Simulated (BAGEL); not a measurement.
**GeF4 (tetrafluorogermane) at B3LYP/6-31G(d) (density fitting with cc-pvqz-jkfit, spherical functions)**

What is the energy change on altering one bond length of GeF4 (tetrafluorogermane) at B3LYP/6-31G* (density fitting with cc-pvqz-jkfit, spherical functions)? 

The results are computed with BAGEL 1.2.2.

8 further runs of the same task are left out: 6 that didn't finish, 2 set aside as unsound or not needed.

**1. The molecule**

The species is GeF4 (5 atoms), meant as a singlet with charge 0. As SMILES, `[F][Ge]([F])([F])[F]`. The shape is that of a PBE0-D4/def2-TZVP optimisation.

Bond lengths: F1–Ge2 1.691 Å, Ge2–F3 1.691 Å, Ge2–F4 1.692 Å, Ge2–F5 1.691 Å. Angles: F1–Ge2–F3 109.5°, F1–Ge2–F4 109.5°, F1–Ge2–F5 109.5°, F3–Ge2–F4 109.5°, F3–Ge2–F5 109.5°, F4–Ge2–F5 109.5°.

**2. A single-point energy at B3LYP/6-31G(d) (density fitting with cc-pvqz-jkfit, spherical functions)**

Input file input.json:

```json
{ "bagel" : [

{
  "title" : "molecule",
  "basis" : "6-31gs.json",
  "df_basis" : "cc-pvqz-jkfit",
  "angstrom" : true,
  "geometry" : [
    { "atom" : "F", "xyz" : [      -0.454480,       0.095450,       1.626500 ] },
    { "atom" : "Ge", "xyz" : [       0.000000,       0.000000,       0.000000 ] },
    { "atom" : "F", "xyz" : [       1.278170,      -1.095570,      -0.164850 ] },
    { "atom" : "F", "xyz" : [      -1.316060,      -0.525960,      -0.923330 ] },
    { "atom" : "F", "xyz" : [       0.492370,       1.526090,      -0.538320 ] }
  ]
},

{ "title" : "ks", "xc_func" : "b3lyp" },

{ "title" : "print", "file" : "orbitals.molden", "orbitals" : true }

]}
```

The basis set 6-31G* is read from a file made from the Basis Set Exchange's data (not shown).

Started as:

```sh
BAGEL_NUM_THREADS=1 BAGEL input.json > input.out
```

Log:

```text
* using 1 threads per process

  ===============================================================
  ===============================================================

  *** Geometry ***

  { "atom" : "F", "xyz" : [     -0.858843,      0.180374,      3.073640 ] },
  { "atom" : "Ge", "xyz" : [      0.000000,      0.000000,      0.000000 ] },
  { "atom" : "F", "xyz" : [      2.415391,     -2.070327,     -0.311521 ] },
  { "atom" : "F", "xyz" : [     -2.486993,     -0.993920,     -1.744841 ] },
  { "atom" : "F", "xyz" : [      0.930444,      2.883892,     -1.017277 ] },

  Number of auxiliary basis functions:      642

  Since a DF basis is specified, we compute 2- and 3-index integrals:
    o Being stored without compression. Storage requirement is 0.040 GB

  Number of basis functions:       88
  Number of electrons      :       68

    * METHOD: MOLECULE                             0.31

  *** Kohn-Sham DFT ***

    * Removing 8226 points whose weight is below 1.00e-10
    * Grid points: 66304

  === Nuclear Repulsion ===
   453.5041444937

       - DIIS with orbital gradients will be used.

  === KS iteration (b3lyp / 6-31gs.json) ===
      0      -2374.70847751          0.14183459           0.31
      1      -2211.06939735          0.23964410           0.28
      2      -2335.63719273          0.15399721           0.29
      3      -2466.50999087          0.11960517           0.30
      4      -2416.22174082          0.25287377           0.36
      5      -2420.25091518          0.24638635           0.29
      6      -2419.71659302          0.24881395           0.29
      7      -2398.81173573          0.19296121           0.29
      8      -2446.32393378          0.18975947           0.28
      9      -2470.21622179          0.10711264           0.28
     10      -2474.91665753          0.05400541           0.29
     11      -2472.68255756          0.08159774           0.29
     12      -2475.76211711          0.03453163           0.29
     13      -2475.99433065          0.02115424           0.28
     14      -2476.23861795          0.00376539           0.28
     15      -2476.24489854          0.00144257           0.29
     16      -2476.24593478          0.00032147           0.29
     17      -2476.24597023          0.00019431           0.29
     18      -2476.24598781          0.00007716           0.28
     19      -2476.24599042          0.00002199           0.29
     20      -2476.24599063          0.00000395           0.29
     21      -2476.24599064          0.00000186           0.29
     22      -2476.24599064          0.00000172           0.29
     23      -2476.24599064          0.00000028           0.29
     24      -2476.24599064          0.00000007           0.30
     25      -2476.24599064          0.00000004           0.29
     26      -2476.24599064          0.00000001           0.28
    * SCF iteration converged.

    * Permanent dipole moment:
           (    0.000001,     0.000014,     0.000004) a.u.

    * METHOD: KS                                   8.17

    * METHOD: PRINT                                0.01

  ===============================================================
```

Wall time 8.7 s (1 thread of Intel Xeon 6975P-C (Granite Rapids), shared host); peak memory 0.36 GiB.

**3. The distorted shape**

Input file job.json:

```json
{ "bagel": [

{
  "title": "molecule",
  "basis": "6-31gs.json",
  "df_basis": "cc-pvqz-jkfit",
  "angstrom": true,
  "geometry": [
    { "atom": "F", "xyz": [      -0.646188,       0.259770,       1.651225 ] },
    { "atom": "Ge", "xyz": [      -0.191708,       0.164320,       0.024725 ] },
    { "atom": "F", "xyz": [       1.278170,      -1.095570,      -0.164850 ] },
    { "atom": "F", "xyz": [      -1.507768,      -0.361640,      -0.898605 ] },
    { "atom": "F", "xyz": [       0.300662,       1.690410,      -0.513595 ] }
  ]
},

{ "title": "ks", "xc_func": "b3lyp" },

{ "title": "print", "file": "orbitals.molden", "orbitals": true }

]}
```

The basis set 6-31G* is read from a file made from the Basis Set Exchange's data (not shown).

Started as:

```sh
BAGEL_NUM_THREADS=1 BAGEL job.json > job.out
```

Log:

```text
* using 1 threads per process

  ===============================================================
  ===============================================================

  *** Geometry ***

  { "atom" : "F", "xyz" : [     -1.221118,      0.490894,      3.120363 ] },
  { "atom" : "Ge", "xyz" : [     -0.362276,      0.310520,      0.046723 ] },
  { "atom" : "F", "xyz" : [      2.415391,     -2.070327,     -0.311521 ] },
  { "atom" : "F", "xyz" : [     -2.849269,     -0.683401,     -1.698117 ] },
  { "atom" : "F", "xyz" : [      0.568169,      3.194412,     -0.970554 ] },

  Number of auxiliary basis functions:      642

  Since a DF basis is specified, we compute 2- and 3-index integrals:
    o Being stored without compression. Storage requirement is 0.040 GB

  Number of basis functions:       88
  Number of electrons      :       68

    * METHOD: MOLECULE                             0.32

  *** Kohn-Sham DFT ***

    * Removing 7934 points whose weight is below 1.00e-10
    * Grid points: 66596

  === Nuclear Repulsion ===
   438.4527745204

       - DIIS with orbital gradients will be used.

  === KS iteration (b3lyp / 6-31gs.json) ===
      0      -2372.83403842          0.13790965           0.31
      1      -2192.83300129          0.24437760           0.29
      2      -2339.50267861          0.16686122           0.29
      3      -2466.90562233          0.12171164           0.29
      4      -2426.92924308          0.21726038           0.29
      5      -2472.79118591          0.09440848           0.29
      6      -2424.24046515          0.23264766           0.29
      7      -2415.06799549          0.23607466           0.29
      8      -2467.72086757          0.11192386           0.29
      9      -2475.62601204          0.03197558           0.29
     10      -2476.21310677          0.00443956           0.29
     11      -2476.21844399          0.00287771           0.30
     12      -2476.22144819          0.00182621           0.28
     13      -2476.22337051          0.00011395           0.29
     14      -2476.22337785          0.00002697           0.29
     15      -2476.22337813          0.00001641           0.29
     16      -2476.22337826          0.00000513           0.29
     17      -2476.22337827          0.00000246           0.29
     18      -2476.22337827          0.00000078           0.30
     19      -2476.22337827          0.00000015           0.32
     20      -2476.22337827          0.00000012           0.29
     21      -2476.22337827          0.00000001           0.30
     22      -2476.22337827          0.00000001           0.29
    * SCF iteration converged.

    * Permanent dipole moment:
           (    0.250987,    -0.215109,    -0.032367) a.u.

    * METHOD: KS                                   7.01

    * METHOD: PRINT                                0.01

  ===============================================================
```

It took 7.5 s on 1 thread of Intel Xeon 6975P-C (Granite Rapids), shared host; peak memory 0.36 GiB.

**4. Summary of results**

At B3LYP/6-31G* (density fitting with cc-pvqz-jkfit, spherical functions):

| quantity | value |
| --- | --- |
| first shape: total energy | -2476.24599 Eh |
| first shape: dipole moment | 0.00 D |
| first shape: HOMO energy | -11.86 eV |
| first shape: LUMO energy | -1.98 eV |
| first shape: HOMO–LUMO gap | 9.88 eV |
| distorted shape: total energy | -2476.22338 Eh |
| distorted shape: dipole moment | 0.84 D |
| distorted shape: HOMO energy | -10.85 eV |
| distorted shape: LUMO energy | -3.04 eV |
| distorted shape: HOMO–LUMO gap | 7.82 eV |
| energy change with the Ge2–F3 bond stretched from 1.691 to 1.945 Å | 0.615 eV |

In words: With the Ge2–F3 bond stretched from 1.691 to 1.945 Å the energy rises by 0.62 eV (59.4 kJ/mol). The first shape isn't relaxed at this level, so the change isn't measured from a minimum.
